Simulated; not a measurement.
# Mg started in the widest void in zincblende ZnO, 65 atoms, charge +2, part 2 of 2

PAW. Earlier steps stand in the parts before.

## Step 4: The band

in.yaml

```yaml
crystal:
  lattice:
    - [9.097311, 0.000000, 0.000000]
    - [0.000000, 9.097311, 0.000000]
    - [0.000000, 0.000000, 9.097311]
  atoms:
    - { symbol: Zn, position: [0.999738, 0.999569, 0.002188] }
    - { symbol: Zn, position: [0.999751, 0.999593, 0.498363] }
    - { symbol: Zn, position: [0.999756, 0.499504, 0.006831] }
    - { symbol: Zn, position: [0.999788, 0.499440, 0.493897] }
    - { symbol: Zn, position: [0.499626, 0.999581, 0.006735] }
    - { symbol: Zn, position: [0.499620, 0.999617, 0.493805] }
    - { symbol: Zn, position: [0.499669, 0.499534, 0.031662] }
    - { symbol: Zn, position: [0.500031, 0.499863, 0.469387] }
    - { symbol: Zn, position: [0.247515, 0.247346, 0.002297] }
    - { symbol: Zn, position: [0.250148, 0.249982, 0.500784] }
    - { symbol: Zn, position: [0.249846, 0.749446, 0.000227] }
    - { symbol: Zn, position: [0.247509, 0.751543, 0.498128] }
    - { symbol: Zn, position: [0.749617, 0.249762, 0.000206] }
    - { symbol: Zn, position: [0.751734, 0.247350, 0.498112] }
    - { symbol: Zn, position: [0.751935, 0.751779, 0.002571] }
    - { symbol: Zn, position: [0.749612, 0.749473, 0.500478] }
    - { symbol: Zn, position: [0.247754, 0.999553, 0.250327] }
    - { symbol: Zn, position: [0.243266, 0.999591, 0.750195] }
    - { symbol: Zn, position: [0.243244, 0.499490, 0.250335] }
    - { symbol: Zn, position: [0.218810, 0.499900, 0.750752] }
    - { symbol: Zn, position: [0.751545, 0.999603, 0.250269] }
    - { symbol: Zn, position: [0.756183, 0.999621, 0.750278] }
    - { symbol: Zn, position: [0.756177, 0.499452, 0.250366] }
    - { symbol: Zn, position: [0.781058, 0.499492, 0.750343] }
    - { symbol: Zn, position: [0.999779, 0.247586, 0.250398] }
    - { symbol: Zn, position: [0.999769, 0.243073, 0.750221] }
    - { symbol: Zn, position: [0.999646, 0.751408, 0.250420] }
    - { symbol: Zn, position: [0.999758, 0.756024, 0.750244] }
    - { symbol: Zn, position: [0.499584, 0.243088, 0.250360] }
    - { symbol: Zn, position: [0.500064, 0.218623, 0.750570] }
    - { symbol: Zn, position: [0.499662, 0.756013, 0.250377] }
    - { symbol: Zn, position: [0.499693, 0.780890, 0.750227] }
    - { symbol: O, position: [0.123981, 0.123818, 0.125734] }
    - { symbol: O, position: [0.125179, 0.125023, 0.623520] }
    - { symbol: O, position: [0.125226, 0.626034, 0.124651] }
    - { symbol: O, position: [0.119496, 0.628255, 0.621232] }
    - { symbol: O, position: [0.626106, 0.125137, 0.124557] }
    - { symbol: O, position: [0.628454, 0.119276, 0.621152] }
    - { symbol: O, position: [0.628719, 0.628547, 0.130442] }
    - { symbol: O, position: [0.620853, 0.620644, 0.628956] }
    - { symbol: O, position: [0.370510, 0.370384, 0.130178] }
    - { symbol: O, position: [0.378563, 0.378407, 0.629189] }
    - { symbol: O, position: [0.373076, 0.873838, 0.124616] }
    - { symbol: O, position: [0.370547, 0.879448, 0.621083] }
    - { symbol: O, position: [0.874040, 0.372890, 0.124657] }
    - { symbol: O, position: [0.879597, 0.370366, 0.621161] }
    - { symbol: O, position: [0.875276, 0.875120, 0.125894] }
    - { symbol: O, position: [0.874023, 0.873879, 0.623683] }
    - { symbol: O, position: [0.372867, 0.125032, 0.375774] }
    - { symbol: O, position: [0.370589, 0.119314, 0.878981] }
    - { symbol: O, position: [0.370575, 0.628261, 0.370053] }
    - { symbol: O, position: [0.378390, 0.620703, 0.871450] }
    - { symbol: O, position: [0.875113, 0.123800, 0.374574] }
    - { symbol: O, position: [0.874014, 0.125133, 0.876786] }
    - { symbol: O, position: [0.873987, 0.625943, 0.375937] }
    - { symbol: O, position: [0.879843, 0.628570, 0.879344] }
    - { symbol: O, position: [0.125217, 0.372765, 0.375802] }
    - { symbol: O, position: [0.119421, 0.370424, 0.879071] }
    - { symbol: O, position: [0.123960, 0.874954, 0.374598] }
    - { symbol: O, position: [0.125281, 0.873863, 0.876746] }
    - { symbol: O, position: [0.628414, 0.370391, 0.370056] }
    - { symbol: O, position: [0.620841, 0.378206, 0.871440] }
    - { symbol: O, position: [0.626168, 0.873869, 0.375855] }
    - { symbol: O, position: [0.628727, 0.879636, 0.879292] }
    - { symbol: Mg, position: [0.499845, 0.499675, 0.750456] }
  symmetry: { detect: false }
kpoints:
  mp_grid: { grid: [1, 1, 1], shift: [0.25, 0.25, 0.25] }
hamiltonian:
  xc: pbesol
total_charge: 2
scf:
  occupations: { method: fermi_dirac, width: 0.01 }
neb:
  images: 5
  f_tol: 0.06
  max_iterations: 90
  relax_end_points: true
  final_atoms:
    - { symbol: Zn, position: [0.999738, 0.999569, 0.002188] }
    - { symbol: Zn, position: [0.999751, 0.999593, 0.498363] }
    - { symbol: Zn, position: [0.999756, 0.499504, 0.006831] }
    - { symbol: Zn, position: [0.999788, 0.499440, 0.493897] }
    - { symbol: Zn, position: [0.499626, 0.999581, 0.006735] }
    - { symbol: Zn, position: [0.499620, 0.999617, 0.493805] }
    - { symbol: Zn, position: [0.499669, 0.499534, 0.031662] }
    - { symbol: Zn, position: [0.500031, 0.499863, 0.469387] }
    - { symbol: Zn, position: [0.247515, 0.247346, 0.002297] }
    - { symbol: Zn, position: [0.250148, 0.249982, 0.500784] }
    - { symbol: Zn, position: [0.249846, 0.749446, 0.000227] }
    - { symbol: Zn, position: [0.247509, 0.751543, 0.498128] }
    - { symbol: Zn, position: [0.749617, 0.249762, 0.000206] }
    - { symbol: Zn, position: [0.751734, 0.247350, 0.498112] }
    - { symbol: Zn, position: [0.751935, 0.751779, 0.002571] }
    - { symbol: Zn, position: [0.749612, 0.749473, 0.500478] }
    - { symbol: Zn, position: [0.247754, 0.999553, 0.250327] }
    - { symbol: Zn, position: [0.243266, 0.999591, 0.750195] }
    - { symbol: Zn, position: [0.243244, 0.499490, 0.250335] }
    - { symbol: Zn, position: [0.218810, 0.499900, 0.750752] }
    - { symbol: Zn, position: [0.751545, 0.999603, 0.250269] }
    - { symbol: Zn, position: [0.756183, 0.999621, 0.750278] }
    - { symbol: Zn, position: [0.756177, 0.499452, 0.250366] }
    - { symbol: Zn, position: [0.781058, 0.499492, 0.750343] }
    - { symbol: Zn, position: [0.999779, 0.247586, 0.250398] }
    - { symbol: Zn, position: [0.999769, 0.243073, 0.750221] }
    - { symbol: Zn, position: [0.999646, 0.751408, 0.250420] }
    - { symbol: Zn, position: [0.999758, 0.756024, 0.750244] }
    - { symbol: Zn, position: [0.499584, 0.243088, 0.250360] }
    - { symbol: Zn, position: [0.500064, 0.218623, 0.750570] }
    - { symbol: Zn, position: [0.499662, 0.756013, 0.250377] }
    - { symbol: Zn, position: [0.499693, 0.780890, 0.750227] }
    - { symbol: O, position: [0.123981, 0.123818, 0.125734] }
    - { symbol: O, position: [0.125179, 0.125023, 0.623520] }
    - { symbol: O, position: [0.125226, 0.626034, 0.124651] }
    - { symbol: O, position: [0.119496, 0.628255, 0.621232] }
    - { symbol: O, position: [0.626106, 0.125137, 0.124557] }
    - { symbol: O, position: [0.628454, 0.119276, 0.621152] }
    - { symbol: O, position: [0.628719, 0.628547, 0.130442] }
    - { symbol: O, position: [0.620853, 0.620644, 0.628956] }
    - { symbol: O, position: [0.370510, 0.370384, 0.130178] }
    - { symbol: O, position: [0.378563, 0.378407, 0.629189] }
    - { symbol: O, position: [0.373076, 0.873838, 0.124616] }
    - { symbol: O, position: [0.370547, 0.879448, 0.621083] }
    - { symbol: O, position: [0.874040, 0.372890, 0.124657] }
    - { symbol: O, position: [0.879597, 0.370366, 0.621161] }
    - { symbol: O, position: [0.875276, 0.875120, 0.125894] }
    - { symbol: O, position: [0.874023, 0.873879, 0.623683] }
    - { symbol: O, position: [0.372867, 0.125032, 0.375774] }
    - { symbol: O, position: [0.370589, 0.119314, 0.878981] }
    - { symbol: O, position: [0.370575, 0.628261, 0.370053] }
    - { symbol: O, position: [0.378390, 0.620703, 0.871450] }
    - { symbol: O, position: [0.875113, 0.123800, 0.374574] }
    - { symbol: O, position: [0.874014, 0.125133, 0.876786] }
    - { symbol: O, position: [0.873987, 0.625943, 0.375937] }
    - { symbol: O, position: [0.879843, 0.628570, 0.879344] }
    - { symbol: O, position: [0.125217, 0.372765, 0.375802] }
    - { symbol: O, position: [0.119421, 0.370424, 0.879071] }
    - { symbol: O, position: [0.123960, 0.874954, 0.374598] }
    - { symbol: O, position: [0.125281, 0.873863, 0.876746] }
    - { symbol: O, position: [0.628414, 0.370391, 0.370056] }
    - { symbol: O, position: [0.620841, 0.378206, 0.871440] }
    - { symbol: O, position: [0.626168, 0.873869, 0.375855] }
    - { symbol: O, position: [0.628727, 0.879636, 0.879292] }
    - { symbol: Mg, position: [0.624845, 0.624675, 0.875456] }
```

Run with:

```bash
$ dft run in.yaml --threads 8 --pin off --max-ram 118750MiB --runs-dir r --events-out ev --progress --plain --backend cuda --devices 0, --max-vram 170GiB
```

From the report of the run (the log itself wasn't saved):

| item | value |
| --- | --- |
| plane waves | 14771 |
| k points | 1 |
| bands | 357 |
| electrons | 584 |
| SCF iterations of the last step | 7 |
| free energy (eV) | -124876.4770 |
| E at zero smearing (eV) | -124876.4770 |
| Fermi energy (eV) | 8.265 |
| largest force (eV/Å) | 0.021 on atom 65 |

It took 29 s on 1 × NVIDIA GB200 with 8 threads of Arm Neoverse-V2, shared host; peak host memory 2.4 GiB.

The converged band, image by image:

| image | path (Å) | energy (eV) | Mg65: x | y | z (Å) |
| --- | --- | --- | --- | --- | --- |
| 0 | 0.00 | 0.000 | 4.547 | 4.546 | 6.827 |
| 1 | 0.57 | 0.188 | 4.649 | 4.667 | 6.965 |
| 2 | 1.15 | 0.702 | 4.851 | 4.893 | 7.203 |
| 3 | 1.74 | 1.002 | 5.144 | 5.195 | 7.508 |
| 4 | 2.25 | 0.886 | 5.361 | 5.436 | 7.742 |
| 5 | 2.77 | 0.717 | 5.552 | 5.594 | 7.875 |
| 6 | 3.29 | 0.608 | 5.681 | 5.679 | 7.961 |

At the highest image the nearest atoms to Mg65 are O52 at 1.90 Å, O62 at 1.91 Å, O40 at 1.92 Å, Zn32 at 2.47 Å, Zn24 at 2.49 Å.

The barrier read from these images is 1.00 eV, at the single k point (¼, ¼, ¼) in a cell of 65 atoms; the order of the top was left open.

## Step 5: HSE06 on the same atoms

in.yaml

```yaml
crystal:
  lattice:
    - [9.097311, 0.000000, 0.000000]
    - [0.000000, 9.097311, 0.000000]
    - [0.000000, 0.000000, 9.097311]
  atoms:
    - { symbol: Zn, position: [0.998171, 0.998796, 0.000631] }
    - { symbol: Zn, position: [0.999122, 0.999745, 0.496845] }
    - { symbol: Zn, position: [0.001280, 0.498548, 0.001933] }
    - { symbol: Zn, position: [0.008053, 0.499599, 0.487651] }
    - { symbol: Zn, position: [0.498236, 0.003293, 0.007042] }
    - { symbol: Zn, position: [0.501698, 0.001329, 0.494594] }
    - { symbol: Zn, position: [0.520544, 0.450992, 0.067346] }
    - { symbol: Zn, position: [0.501847, 0.499731, 0.497971] }
    - { symbol: Zn, position: [0.243318, 0.243759, 0.996303] }
    - { symbol: Zn, position: [0.251989, 0.253027, 0.503435] }
    - { symbol: Zn, position: [0.249585, 0.750526, 0.003656] }
    - { symbol: Zn, position: [0.243533, 0.745929, 0.492448] }
    - { symbol: Zn, position: [0.755781, 0.248025, 0.001309] }
    - { symbol: Zn, position: [0.746097, 0.242979, 0.494153] }
    - { symbol: Zn, position: [0.754051, 0.752705, 0.002176] }
    - { symbol: Zn, position: [0.749028, 0.752638, 0.502080] }
    - { symbol: Zn, position: [0.246081, 0.998859, 0.250380] }
    - { symbol: Zn, position: [0.236301, 0.009926, 0.750222] }
    - { symbol: Zn, position: [0.246237, 0.501081, 0.251874] }
    - { symbol: Zn, position: [0.244731, 0.502138, 0.748777] }
    - { symbol: Zn, position: [0.749834, 0.997241, 0.249958] }
    - { symbol: Zn, position: [0.750751, 0.999516, 0.748930] }
    - { symbol: Zn, position: [0.757810, 0.498603, 0.255054] }
    - { symbol: Zn, position: [0.808099, 0.509443, 0.715387] }
    - { symbol: Zn, position: [0.000641, 0.246280, 0.250339] }
    - { symbol: Zn, position: [0.001235, 0.245358, 0.751598] }
    - { symbol: Zn, position: [0.998552, 0.749441, 0.248403] }
    - { symbol: Zn, position: [0.004539, 0.756720, 0.748281] }
    - { symbol: Zn, position: [0.499784, 0.234515, 0.261911] }
    - { symbol: Zn, position: [0.499691, 0.245831, 0.751781] }
    - { symbol: Zn, position: [0.498920, 0.749598, 0.249321] }
    - { symbol: Zn, position: [0.461487, 0.812928, 0.758287] }
    - { symbol: O, position: [0.121835, 0.121450, 0.123806] }
    - { symbol: O, position: [0.120802, 0.128174, 0.620095] }
    - { symbol: O, position: [0.124915, 0.624487, 0.124117] }
    - { symbol: O, position: [0.120249, 0.624249, 0.622853] }
    - { symbol: O, position: [0.626196, 0.125873, 0.125479] }
    - { symbol: O, position: [0.623146, 0.123042, 0.625743] }
    - { symbol: O, position: [0.625576, 0.621661, 0.120134] }
    - { symbol: O, position: [0.633996, 0.616386, 0.630679] }
    - { symbol: O, position: [0.360000, 0.355245, 0.139186] }
    - { symbol: O, position: [0.379095, 0.378967, 0.630162] }
    - { symbol: O, position: [0.375067, 0.874717, 0.126614] }
    - { symbol: O, position: [0.354661, 0.890155, 0.607579] }
    - { symbol: O, position: [0.876186, 0.375011, 0.125630] }
    - { symbol: O, position: [0.886984, 0.359891, 0.607397] }
    - { symbol: O, position: [0.873371, 0.873632, 0.124098] }
    - { symbol: O, position: [0.874586, 0.875665, 0.625383] }
    - { symbol: O, position: [0.368668, 0.121238, 0.378904] }
    - { symbol: O, position: [0.374318, 0.120965, 0.874257] }
    - { symbol: O, position: [0.376446, 0.622861, 0.373997] }
    - { symbol: O, position: [0.372197, 0.640248, 0.861762] }
    - { symbol: O, position: [0.873191, 0.121795, 0.371583] }
    - { symbol: O, position: [0.873165, 0.123591, 0.874398] }
    - { symbol: O, position: [0.874001, 0.626850, 0.376992] }
    - { symbol: O, position: [0.874281, 0.625702, 0.873790] }
    - { symbol: O, position: [0.127665, 0.370531, 0.372206] }
    - { symbol: O, position: [0.123547, 0.375371, 0.873443] }
    - { symbol: O, position: [0.120508, 0.873434, 0.371690] }
    - { symbol: O, position: [0.125407, 0.875740, 0.876606] }
    - { symbol: O, position: [0.623525, 0.374299, 0.371231] }
    - { symbol: O, position: [0.618686, 0.376419, 0.885272] }
    - { symbol: O, position: [0.624260, 0.871730, 0.374606] }
    - { symbol: O, position: [0.622294, 0.871383, 0.875692] }
    - { symbol: Mg, position: [0.565436, 0.571036, 0.825310] }
  symmetry: { detect: false }
kpoints:
  mp_grid: { grid: [1, 1, 1], shift: [0.25, 0.25, 0.25] }
hamiltonian:
  xc: hse06
total_charge: 2
scf:
  occupations: { method: fermi_dirac, width: 0.01 }
output:
  forces: true
  eigenvalues: true
  populations: true
  charged_corrections: { epsilon: 8.5 }
  eigenstates: { kpoints: [[0.25, 0.25, 0.25]], e_range: [-6.0, 6.0], localisation: true }
```

Run with:

```bash
$ dft run in.yaml --threads 8 --pin off --max-ram 118750MiB --runs-dir r --events-out ev --progress --plain --backend cuda --devices 0, --max-vram 170GiB
```

Only the run's report was kept, not its log:

| item | value |
| --- | --- |
| plane waves | 14771 |
| k points | 1 |
| bands | 357 |
| electrons | 584 |
| SCF iterations | 22 |
| outer exchange loops | 3 |
| free energy (eV) | -126314.1320 |
| E at zero smearing (eV) | -126314.1320 |
| Fermi energy (eV) | 7.979 |
| largest force (eV/Å) | 0.328 on atom 52 |
| monopole term (eV) | 1.057 |

Run time: 15 s. Hardware: 1 × NVIDIA GB200 with 8 threads of Arm Neoverse-V2, shared host; peak host memory 3.1 GiB.

At the single k point (¼, ¼, ¼) the filled levels end at 6.220 eV and the empty ones begin at 9.736 eV, a spacing of 3.52 eV.

Frontier states and how far they spread:

| level (eV) | spin | filling | atoms sharing it | main element | its share | largest atom |
| --- | --- | --- | --- | --- | --- | --- |
| -0.42 | both | 2.00 | 33.3 | O | 0.70 | – |
| -0.42 | both | 2.00 | 33.6 | O | 0.71 | – |
| -0.35 | both | 2.00 | 35.8 | O | 0.73 | – |
| -0.31 | both | 2.00 | 37.1 | O | 0.73 | – |
| -0.29 | both | 2.00 | 40.4 | O | 0.73 | – |
| -0.02 | both | 2.00 | 46.3 | O | 0.73 | – |
| 0.00 | both | 2.00 | 46.7 | O | 0.73 | – |
| 3.52 | both | 0.00 | 63.0 | O | 0.50 | – |

## Step 6: Outcome

What follows sums up all 2 parts.

```
                   level         time  top filled to lowest empty (eV)
      PBEsol, relaxation  4.8 s (GPU)                             1.80
                   HSE06   15 s (GPU)                             3.51
HSE06, at the band's top   15 s (GPU)                             3.52
```

```
                   quantity                             value
                 relaxation  5 recorded steps, 3.26 eV gained
              largest shift                     0.30 Å (Zn20)
barrier forwards, backwards                     1.00, 0.39 eV
                       jump                      Mg by 1.96 Å
            band iterations                                14
    top less start by HSE06                           1.25 eV
```

Relaxation gains 3.26 eV, with shifts up to 0.30 Å (Zn20). The PBEsol barrier is 1.00 eV forwards and 0.39 eV back, about 39 times kT at 300 K, without charge corrections. The cell's size and k points aren't converged for it. The program's check left the order of the top open. On the same two geometries HSE06 gives 1.25 eV. At the same k points, PBEsol gives a spacing 1.71 eV smaller than the 3.51 eV of HSE06. In a defect cell this spacing can involve defect levels, so it need not be the gap.
